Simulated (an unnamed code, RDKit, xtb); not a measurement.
# Solving CHBClIn2, step by step

Given the formula CHBClIn2 (odd number of electrons) and nothing else, which arrangement of the atoms is the most stable in the gas at 298.15 K, and what are its properties?

Plan: many cheap relaxations first (GFN2-xTB), then density-functional screening, relaxation at B3LYP-D3(BJ)/def2-SVP, vibrations and a final energy. The numbers are computed, not measured.

7 further runs of the same task are left out: 2 for a known fault of the program, 2 that didn't finish, 3 set aside as unsound or not needed.

### 1 Drawing up candidates

All bonding patterns within simple valence rules are listed by program: one Lewis structure each, at most two rings and one unusual centre or charged pair. O–O, O–halogen and N–halogen bonds and N–N–N chains are not drawn. That gives 33 candidates.

c013 Cl[B]1[In]2[CH][In]12; c054 Cl[CH]1[In]2[B][In]12; c106 Cl[C@@H]1[B]2[In][In]21; c141 B#[C][In][InH][Cl]; c164 Cl[B]1[C]2[InH][In]12; c243 [Cl][In]1[B]2[In][C@@H]21; c257 Cl[C]1=[B][In]1[InH]; c268 ClB=[C]1[In][InH]1; c271 [Cl][In]1[B]=[C]1[InH]; c334 B=[C]1[In][In]1[Cl]; c375 Cl[C]1=[B][In][InH]1; c399 [Cl][In]1[B]=[CH][In]1; c434 [Cl][InH][In]1[B]=[C]1; c476 [B]=[C]1[InH][In]1[Cl]; c490 B#[C][In]([Cl])[InH]; c519 Cl[C@]12[BH][In]1[In]2; c572 [Cl][In]1[C]=[B][InH]1; c579 [Cl][In]1[C]2[BH][In]21; c597 Cl[C]1[B]2[InH][In]21; c599 [Cl][In]1[B]2[InH][C]21; c603 Cl[C@]12[B][In]1[InH]2; c642 [Cl][In][C]1=[B][InH]1; c687 Cl[C]1=[B][InH][In]1; c772 [Cl][InH][C]1=[B][In]1; c781 [Cl][In]1[C@@H]2[B][In]21; c805 [Cl][In]1[CH]=[B][In]1; c818 Cl[C]1[In]2[BH][In]12; c822 Cl[C]12[In][B]1[InH]2; c842 B#[C][InH][In][Cl]; c874 [Cl][In]1[B]2[CH][In]21; c922 [Cl][In]1[B]=[C][InH]1; c942 Cl[B]1[C@@H]2[In][In]12; c984 [Cl][In][In]1[B]=[CH]1.

Candidates are built by distance geometry, with a force field where one applies, in up to four conformers (letters a to d). 6 starts with atoms placed at random are added, to find patterns that the rules miss.

### 2 Cheap relaxation of all starts

All 74 starts are relaxed the same way. One of them, c586 (atoms placed at random), in full:

The input, start.xyz:

```xyz
6
c586
C     -1.273430     1.016020    -0.170110
B      1.064820    -1.211310    -0.095950
Cl    -1.072670     0.551120     1.281870
In    -1.740430    -0.937430    -0.189810
In     0.160180     0.055300    -1.889640
H     -0.733570    -0.492720     2.010590
```

The run is started by

```console
$ xtb start.xyz --gfn 2 --opt --uhf 1
```

The program printed (excerpt; [...] marks lines left out):

```text
* xtb version 6.7.1
[...]
          :  # basis functions                  39          :
[...]
          :  # electrons                        21          :
[...]
          :  Hamiltonian                  GFN2-xTB          :
[...]
          :  net charge                          0          :
          :  unpaired electrons                  1          :
[...]
   *** convergence criteria satisfied after 27 iterations ***
[...]
   *** GEOMETRY OPTIMIZATION CONVERGED AFTER 79 ITERATIONS ***
[...]
   *** convergence criteria satisfied after 3 iterations ***
[...]
         ::                     SUMMARY                     ::
         :::::::::::::::::::::::::::::::::::::::::::::::::::::
         :: total energy             -10.803410297803 Eh    ::
         :: gradient norm              0.000322062098 Eh/a0 ::
         :: HOMO-LUMO gap              3.439770250899 eV    ::
         ::.................................................::
         :: SCC energy               -10.873677979674 Eh    ::
         :: -> isotropic ES            0.050279049694 Eh    ::
         :: -> anisotropic ES         -0.003163452569 Eh    ::
         :: -> anisotropic XC         -0.005345513404 Eh    ::
         :: -> dispersion             -0.020792202389 Eh    ::
         :: repulsion energy           0.070267681871 Eh    ::
         :: add. restraining           0.000000000000 Eh    ::
         :: total charge               0.000000000002 e     ::
         :::::::::::::::::::::::::::::::::::::::::::::::::::::
[...]
        11        1.0000           -0.2869742              -7.8090 (HOMO)
        12                         -0.1605650              -4.3692 (LUMO)
[...]
     #   Z          covCN         q      C6AA      α(0)
     1   6          2.814    -0.206    33.442     9.475
     2   5          0.973     0.057    63.760    16.797
     3  17          2.083    -0.041   100.460    15.334
     4  49          1.241     0.396   468.441    54.973
     5  49          1.208     0.393   479.156    56.060
     6   1          0.114    -0.600   712.293    48.770
[...]
     #   Z sym  total        # sym  WBO       # sym  WBO       # sym  WBO
 ---------------------------------------------------------------------------
     1   6      3.704 --     2      2.348     3      0.847     4      0.266
                             5      0.242
     2   5      2.841 --     1      2.348     5      0.198     4      0.178
                             3      0.114
     3  17      1.564 --     1      0.847     5      0.301     4      0.297
                             2      0.114
     4  49      1.056 --     6      0.315     3      0.297     1      0.266
                             2      0.178
     5  49      1.057 --     6      0.316     3      0.301     1      0.242
                             2      0.198
     6   1      0.640 --     5      0.316     4      0.315
 ---------------------------------------------------------------------------
[...]
molecular dipole:
                 x           y           z       tot (Debye)
 q only:        0.203      -0.407      -0.934
   full:        0.054      -0.199      -0.453       1.265
molecular quadrupole (traceless):
[...]
          | TOTAL ENERGY              -10.803410297803 Eh   |
          | GRADIENT NORM               0.000322062098 Eh/α |
          | HOMO-LUMO GAP               3.439770250899 eV   |
           -------------------------------------------------
[...]
```

### 3 The minima found

71 of the 74 relaxations converged; 44 ended on a minimum already found. 27 distinct structures remain, the lowest 22 here:

```
label             start                SMILES after     spin  energy (kcal/mol)           note
c334a  drawn and random     [BH][C]1[In][Cl]->[In]1  doublet                0.0  bonds changed
c805a  drawn and random     [B]1[CH][In]<-[Cl][In]1  doublet                5.4  bonds changed
c579b             drawn        [In][C]1B[Cl]->[In]1  doublet               14.6  bonds changed
 c880  random and drawn     [In][B]1[CH][In]<-[Cl]1  doublet               20.6               
c942a             drawn     [B]1[CH][In][In][Cl]1 ‡  doublet               26.6  bonds changed
c243b             drawn         [Cl][In][B][CH][In]  doublet               28.1  bonds changed
c164b             drawn       [In][C][B][Cl]->[InH]  doublet               43.1  bonds changed
 c586  random and drawn  [B][C][Cl]([In])[In].[H] ‡  doublet               50.4  loosely bound
c687a             drawn  [H].[In][B][C]1[Cl]->[In]1  doublet               56.5  loosely bound
c687b             drawn  [H].[In][B][C]1[Cl]->[In]1  doublet               56.6  loosely bound
c642b             drawn   [H][In]1[B][C][In][Cl]->1  doublet               60.5  bonds changed
c642a             drawn       [B][C][InH][Cl][In] ‡  doublet               65.6  bonds changed
c842c             drawn     [B][C][InH]1[Cl][In]1 ‡  doublet               66.8  bonds changed
c490a             drawn    [B][C][In]<-[Cl][In].[H]  doublet               68.4  loosely bound
c922a             drawn       [Cl][InH][B][C][In] ‡  doublet               71.6  bonds changed
c271c             drawn       [Cl][InH][B][C][In] ‡  doublet               71.6  bonds changed
c572a             drawn  [B][C]1[In][In]1[Cl].[H] ‡  doublet               74.4  loosely bound
c772b             drawn  [B][C]1[In][In]1[Cl].[H] ‡  doublet               74.4  loosely bound
c572b             drawn  [B][C]1[In][In]1[Cl].[H] ‡  doublet               74.4  loosely bound
c375a             drawn   [B]1[C]2[Cl][InH][In]12 ‡  doublet               74.5  bonds changed
c603b             drawn     [B][C]1[Cl][In]1[InH] ‡  doublet               74.9  bonds changed
c271b             drawn         [Cl][In][B][C][InH]  doublet               79.7  bonds changed
```

‡ marks the bonded skeleton alone, with all bonds drawn single: no Lewis structure was assigned that passes a check against the bond lengths.

GFN2-xTB has no spin polarisation, so it can't rank spin states and is rough for open shells.

### 4 Screening with a density functional

A choice of the minima (the low ones first, few conformers of a pattern, up to a cap) and the lowest that fell apart get a single point at r2SCAN-D4/def2-SVP on the tight-binding geometry, and one at HF/STO-3G for comparison. The first, c334a:

The input, input.yaml:

```yaml
crystal:
  periodic: [false, false, false]
  atoms:
    - symbol: C
      position_ang: [-0.048371, 0.494196, 1.072460]
    - symbol: B
      position_ang: [0.926618, 1.483423, 1.089441]
    - symbol: Cl
      position_ang: [-2.451649, -1.888622, 1.174426]
    - symbol: In
      position_ang: [0.082832, -1.791149, 1.915341]
    - symbol: In
      position_ang: [-2.356269, 0.604733, 0.302225]
    - symbol: H
      position_ang: [1.749966, 2.293978, 1.092591]
basis:
  gaussian:
    orbitals: def2-SVP
total_charge: 0
magnetization:
  spin_polarized: true
  initial_magnetization: 1
hamiltonian:
  xc: {name: r2SCAN}
  dispersion: d4
scf:
  lower_state_search: off
```

The run is started by

```console
$ dft run input.yaml --threads 2 --pin off --max-ram 4350MiB --events-out events.jsonl --progress --plain --runs-dir runs
```

The program printed (excerpt; [...] marks lines left out):

```text
Warning: RAYON_NUM_THREADS=2 ignored (pool sized by the plan → 2); use --threads N
Functional definition: r2SCAN
  name "r2SCAN"
[...]
1197 factors; their error is unknown
[...]
mean field -24596.55241729 eV, -903.9066291934 hartree, gradient 9.7e-6 eV, S^2 0.758208; 0 other end points of the search recorded, 0 dependent functions left out
reference -24596.55243695 eV, -903.9066299158 hartree; 36, 35 occupied and 67, 68 virtual orbitals, 1197 factors
Total energy: -24596.60530169 eV, -903.9085726592 hartree
Checks for a lower state left out: stability, starts, cluster_reference, orbital_swaps, neighbouring_geometries, increment
```

Run time: 6 s. Hardware: 2 threads of Arm Neoverse V1, shared host.

Relative energies in kcal/mol, each column from its lowest structure that stays in one piece:

| label | SMILES | spin | GFN2-xTB | HF/STO-3G | r2SCAN-D4/def2-SVP |
| --- | --- | --- | --- | --- | --- |
| c880 | [In][B]1[CH][In]<-[Cl]1 | doublet | 20.6 | 27.5 | 0.0 |
| c579b | [In][C]1B[Cl]->[In]1 | doublet | 14.6 | 0.0 | 3.4 |
| c334a | [BH][C]1[In][Cl]->[In]1 | doublet | 0.0 | 2.9 | 4.2 |
| c942a | [B]1[CH][In][In][Cl]1 ‡ | doublet | 26.6 | 38.4 | 12.6 |
| c805a | [B]1[CH][In]<-[Cl][In]1 | doublet | 5.4 | 13.0 | 14.9 |
| c243b | [Cl][In][B][CH][In] | doublet | 28.1 | 10.4 | 19.1 |

‡ marks the bonded skeleton alone, with all bonds drawn single: no Lewis structure was assigned that passes a check against the bond lengths.

### 5 A second chance for lost patterns

Some ordinary bonding patterns rearranged or fell apart under GFN2-xTB. Their starts are relaxed at r2SCAN-D4/def2-SVP instead (label ending in r). The first, c054ar:

The input, input.yaml:

```yaml
crystal:
  periodic: [false, false, false]
  atoms:
    - symbol: C
      position_ang: [-0.085850, 0.821310, 1.525226]
    - symbol: B
      position_ang: [-1.249386, -1.582550, 0.607736]
    - symbol: Cl
      position_ang: [1.671266, 1.080854, 1.394560]
    - symbol: In
      position_ang: [-1.192370, 0.060386, -0.228695]
    - symbol: In
      position_ang: [-0.611011, -0.874104, 2.229245]
    - symbol: H
      position_ang: [-0.602220, 1.745187, 1.111761]
basis:
  gaussian: {orbitals: def2-SVP}
magnetization: {spin_polarized: true, initial_magnetization: 1}
hamiltonian: {xc: {name: r2SCAN}, dispersion: d4}
relax: {f_tol: 0.01}
```

The run is started by

```console
$ dft run input.yaml --threads 2 --pin off --max-ram 4350MiB --events-out events.jsonl --progress --plain --runs-dir runs
```

The program printed (excerpt; [...] marks lines left out):

```text
Warning: RAYON_NUM_THREADS=2 ignored (pool sized by the plan → 2); use --threads N
[...]
[... 2 set-up lines as earlier in the session ...]
[...]
1197 factors; their error is unknown
[...]
mean field -24588.33262239 eV, -903.6045573022 hartree, gradient 1.5e-5 eV, S^2 0.877869; 10 other end points of the search recorded, 0 dependent functions left out
[...]
reference -24588.33264072 eV, -903.6045579759 hartree; 36, 35 occupied and 67, 68 virtual orbitals, 1197 factors
relax step   1: F+E_penalty+E_count = -24588.38141918 eV  Δ(F+E_penalty+E_count) = +0.000e0 eV  max|allowed force component| = 8.357e0 eV/Å  Δτ_max = 0.0000 Å  (286 SCF iters, accepted)
[...]
relax step   3: F+E_penalty+E_count = -24592.19675787 eV  Δ(F+E_penalty+E_count) = -9.705e-1 eV  max|allowed force component| = 8.889e-1 eV/Å  Δτ_max = 0.1947 Å  (86 SCF iters, accepted)
[...]
1197 factors; their error is unknown
[...]
mean field -24592.42654455 eV, -903.7550061666 hartree, gradient 2.6e-5 eV, S^2 0.831366; 11 other end points of the search recorded, 0 dependent functions left out
[...]
reference -24592.42656297 eV, -903.7550068438 hartree; 36, 35 occupied and 67, 68 virtual orbitals, 1197 factors
Total energy: -24592.48056852 eV, -903.7569915110 hartree
Atom 0 at    -0.173361     0.869264     1.288636 Å, force    -0.009787     0.001853     0.005715 eV/Å
Atom 1 at    -1.259506    -1.726520     0.616659 Å, force    -0.000521    -0.000222    -0.001956 eV/Å
Atom 2 at     1.612656     1.028064     1.148666 Å, force     0.009770     0.000390    -0.000388 eV/Å
Atom 3 at    -1.002050     0.145774    -0.731073 Å, force    -0.001884    -0.003558    -0.005223 eV/Å
Atom 4 at    -0.640987    -0.893575     2.692843 Å, force     0.001283     0.003582    -0.000386 eV/Å
Atom 5 at    -0.606322     1.828077     1.624103 Å, force     0.001138    -0.002046     0.002239 eV/Å
Dipole moment:    -0.267831     0.111270     0.062067 e Å
```

Wall time 3.4 min (2 threads of Arm Neoverse V1, shared host).

Energies at r2SCAN-D4/def2-SVP after that relaxation, from the lowest structure of the screen (which was not relaxed at this level):

| label | SMILES | spin | energy (kcal/mol) |
| --- | --- | --- | --- |
| c054ar | Cl[CH]1[In][B][In]1 | doublet | 99.4 |
| c106ar | Cl[CH][B]([In])[In] | doublet | 30.1 |
| c164ar | Cl[B][C]([In])[InH] | doublet | 20.2 |

### 6 Relaxing the best candidates

6 candidates are relaxed at B3LYP-D3(BJ)/def2-SVP (chosen among the lowest in one piece). The first, c880:

The input, input.yaml:

```yaml
crystal:
  periodic: [false, false, false]
  atoms:
    - {symbol: C, position_ang: [-0.092541, 0.916616, -0.627249]}
    - {symbol: B, position_ang: [-0.406481, -0.172556, 0.225918]}
    - {symbol: Cl, position_ang: [0.212262, -0.222302, 1.934597]}
    - {symbol: In, position_ang: [-1.651081, -1.263552, -1.502093]}
    - {symbol: In, position_ang: [1.176021, 2.136139, 0.906605]}
    - {symbol: H, position_ang: [-0.381551, 1.107695, -1.671439]}
basis:
  gaussian: {orbitals: def2-SVP}
total_charge: 0
magnetization: {spin_polarized: true, initial_magnetization: 1}
hamiltonian: {xc: {name: B3LYP}, dispersion: d3bj}
relax: {f_tol: 0.003}
```

The run is started by

```console
$ dft run input.yaml --threads 2 --pin off --max-ram 4350MiB --events-out events.jsonl --progress --plain --runs-dir runs
```

The program printed (excerpt; [...] marks lines left out):

```text
Warning: RAYON_NUM_THREADS=2 ignored (pool sized by the plan → 2); use --threads N
[...]
Functional definition: B3LYP
  name "B3LYP"
[...]
1297 factors; integrals over basis functions are off by at most 3.4e-4 eV
[...]
mean field -24598.85419115 eV, -903.9912178227 hartree, gradient 4.0e-5 eV, S^2 0.755728; 0 other end points of the search recorded, 0 dependent functions left out
[...]
reference -24598.85444264 eV, -903.9912270647 hartree; 36, 35 occupied and 67, 68 virtual orbitals, 1297 factors
relax step   1: F+E_penalty+E_count = -24599.33314956 eV  Δ(F+E_penalty+E_count) = +0.000e0 eV  max|allowed force component| = 9.712e-1 eV/Å  Δτ_max = 0.0000 Å  (37 SCF iters, accepted)
[...]
relax step   4: F+E_penalty+E_count = -24599.42459181 eV  Δ(F+E_penalty+E_count) = +1.605e-1 eV  max|allowed force component| = 1.843e0 eV/Å  Δτ_max = 0.1805 Å  (42 SCF iters, rejected (line search))
[...]
1297 factors; integrals over basis functions are off by at most 3.1e-4 eV
[...]
mean field -24599.10236779 eV, -904.0003381457 hartree, gradient 3.5e-5 eV, S^2 0.754830; 1 other end points of the search recorded, 0 dependent functions left out
[...]
reference -24599.10262314 eV, -904.0003475298 hartree; 36, 35 occupied and 67, 68 virtual orbitals, 1297 factors
Total energy: -24599.60894496 eV, -904.0189545134 hartree
Atom 0 at    -0.079098     0.912858    -0.576521 Å, force    -0.000152    -0.000048    -0.000514 eV/Å
Atom 1 at    -0.363506    -0.165063     0.306747 Å, force     0.000110     0.000343    -0.000419 eV/Å
Atom 2 at     0.044728    -0.557289     2.002413 Å, force     0.000080    -0.000195     0.000373 eV/Å
Atom 3 at    -1.624999    -1.231928    -1.465729 Å, force    -0.000214    -0.000066    -0.000026 eV/Å
Atom 4 at     1.199032     2.372788     0.613599 Å, force    -0.000056     0.000139     0.000077 eV/Å
Atom 5 at    -0.319528     1.170674    -1.614170 Å, force     0.000232    -0.000173     0.000508 eV/Å
Dipole moment:    -0.025196     0.131707    -0.272308 e Å
```

Run time: 84 s. Hardware: 2 threads of Arm Neoverse V1, shared host.

Energy change by step (eV): 0.0000, -0.2048, -0.2519, -0.0914, -0.2723, -0.2742, -0.2754, -0.2755, -0.2754, -0.2755, -0.2755, -0.2755, -0.2755.

After the run. Bond lengths: C1–B2 1.422 Å, B2–Cl3 1.788 Å, B2–In4 2.423 Å, C1–In5 2.276 Å, C1–H6 1.096 Å. Angles: C1–B2–Cl3 135.2°, C1–B2–In4 89.1°, Cl3–B2–In4 135.7°, B2–C1–In5 105.9°, B2–C1–H6 136.3°, In5–C1–H6 117.9°.

### 7 After refinement

```csv
label,spin,r2SCAN-D4/def2-SVP (kcal/mol),"B3LYP-D3(BJ)/def2-SVP, relaxed (kcal/mol)",time,note
c880,doublet,0.0,0.0,84 s,rearranged to Cl[B]([In])[CH][In]
c579b,doublet,3.4,2.2,96 s,rearranged to ClB[C]([In])[In]
c334a,doublet,4.2,2.2,60 s,
c942a,doublet,12.6,7.4,95 s,rearranged to [Cl][B][CH][In][In] ‡
c805a,doublet,14.9,11.7,92 s,rearranged to [Cl][In][B][CH][In]
c243b,doublet,19.1,18.6,1.8 min,
```

‡ marks the bonded skeleton alone, with all bonds drawn single: no Lewis structure was assigned that passes a check against the bond lengths.

c880: Bond lengths: C1–B2 1.422 Å, B2–Cl3 1.788 Å, B2–In4 2.423 Å, C1–In5 2.276 Å, C1–H6 1.096 Å. Angles: C1–B2–Cl3 135.2°, C1–B2–In4 89.1°, Cl3–B2–In4 135.7°, B2–C1–In5 105.9°, B2–C1–H6 136.3°, In5–C1–H6 117.9°.

c579b: Bond lengths: C1–B2 1.476 Å, B2–Cl3 1.845 Å, C1–In4 2.278 Å, C1–In5 2.214 Å, B2–H6 1.208 Å. Angles: C1–B2–Cl3 118.4°, B2–C1–In4 107.1°, B2–C1–In5 122.3°, In4–C1–In5 130.6°, C1–B2–H6 127.7°, Cl3–B2–H6 113.9°.

c334a: Bond lengths: C1–B2 1.386 Å, C1–In4 2.259 Å, Cl3–In4 2.688 Å, C1–In5 2.259 Å, Cl3–In5 2.688 Å, B2–H6 1.186 Å. Angles: B2–C1–In4 127.8°, B2–C1–In5 127.8°, In4–C1–In5 104.4°, C1–In4–Cl3 86.2°, In4–Cl3–In5 83.2°, C1–In5–Cl3 86.2°, C1–B2–H6 180.0°.

c942a: Bond lengths: C1–B2 1.352 Å, B2–Cl3 1.744 Å, C1–In4 2.337 Å, In4–In5 3.351 Å, C1–H6 1.084 Å. Angles: C1–B2–Cl3 176.1°, B2–C1–In4 105.3°, C1–In4–In5 92.9°, B2–C1–H6 146.9°, In4–C1–H6 107.8°.

### 8 Harmonic analysis of the finalists

The lowest few in one piece go on as finalists (c805a, c243b drop out). Harmonic vibrations at B3LYP-D3(BJ)/def2-SVP test each finalist and give the zero-point energy and the thermal terms. The first, c880:

The input, input.yaml:

```yaml
basis:
  gaussian:
    orbitals: def2-SVP
crystal:
  periodic: [false, false, false]
  atoms:
    - symbol: C
      position_ang: [-0.079098, 0.912858, -0.576521]
    - symbol: B
      position_ang: [-0.363506, -0.165063, 0.306747]
    - symbol: Cl
      position_ang: [0.044728, -0.557289, 2.002413]
    - symbol: In
      position_ang: [-1.624999, -1.231928, -1.465729]
    - symbol: In
      position_ang: [1.199032, 2.372788, 0.613599]
    - symbol: H
      position_ang: [-0.319528, 1.170674, -1.614170]
scf:
  lower_state_search: off
hamiltonian:
  xc: {name: B3LYP}
  dispersion: d3bj
phonons: {}
magnetization:
  spin_polarized: true
  initial_magnetization: 1
```

The run is started by

```console
$ dft run input.yaml --threads 2 --pin off --max-ram 4350MiB --events-out events.jsonl --progress --plain --runs-dir runs
```

The program printed (excerpt; [...] marks lines left out):

```text
Warning: RAYON_NUM_THREADS=2 ignored (pool sized by the plan → 2); use --threads N
[... 2 set-up lines as earlier in the session ...]
[...]
1297 factors; integrals over basis functions are off by at most 3.1e-4 eV
[...]
mean field -24599.10236555 eV, -904.0003380634 hartree, gradient 1.2e-6 eV, S^2 0.754830; 0 other end points of the search recorded, 0 dependent functions left out
[...]
reference -24599.10262076 eV, -904.0003474422 hartree; 36, 35 occupied and 67, 68 virtual orbitals, 1297 factors
[...]
1297 factors; integrals over basis functions are off by at most 3.1e-4 eV
mean field -24599.10219736 eV, -904.0003318827 hartree, gradient 1.7e-6 eV, S^2 0.754835; 0 other end points of the search recorded, 0 dependent functions left out
[...]
reference -24599.10245257 eV, -904.0003412615 hartree; 36, 35 occupied and 67, 68 virtual orbitals, 1297 factors
[...]
reference -24599.10253100 eV, -904.0003441435 hartree; 36, 35 occupied and 67, 68 virtual orbitals, 1297 factors
Total energy: -24599.60894264 eV, -904.0189544283 hartree
Atom 0 at    -0.079098     0.912858    -0.576521 Å, force    -0.000182    -0.000148    -0.000452 eV/Å
Atom 1 at    -0.363506    -0.165063     0.306747 Å, force     0.000155     0.000417    -0.000409 eV/Å
Atom 2 at     0.044728    -0.557289     2.002413 Å, force     0.000069    -0.000172     0.000306 eV/Å
Atom 3 at    -1.624999    -1.231928    -1.465729 Å, force    -0.000219    -0.000057    -0.000048 eV/Å
Atom 4 at     1.199032     2.372788     0.613599 Å, force    -0.000052     0.000150     0.000084 eV/Å
Atom 5 at    -0.319528     1.170674    -1.614170 Å, force     0.000229    -0.000190     0.000519 eV/Å
Dipole moment:    -0.025196     0.131706    -0.272312 e Å
Vibrations: 35.51 52.25 83.01 135.74 252.72 365.44 463.61 562.83 668.78 808.17 1399.68 3163.04 cm⁻¹, zero-point energy 0.495365 eV
Checks for a lower state left out: stability, starts, cluster_reference, orbital_swaps, neighbouring_geometries, increment
```

Run time: 2.3 min. Hardware: 2 threads of Arm Neoverse V1, shared host.

[end of part 1 of 2]
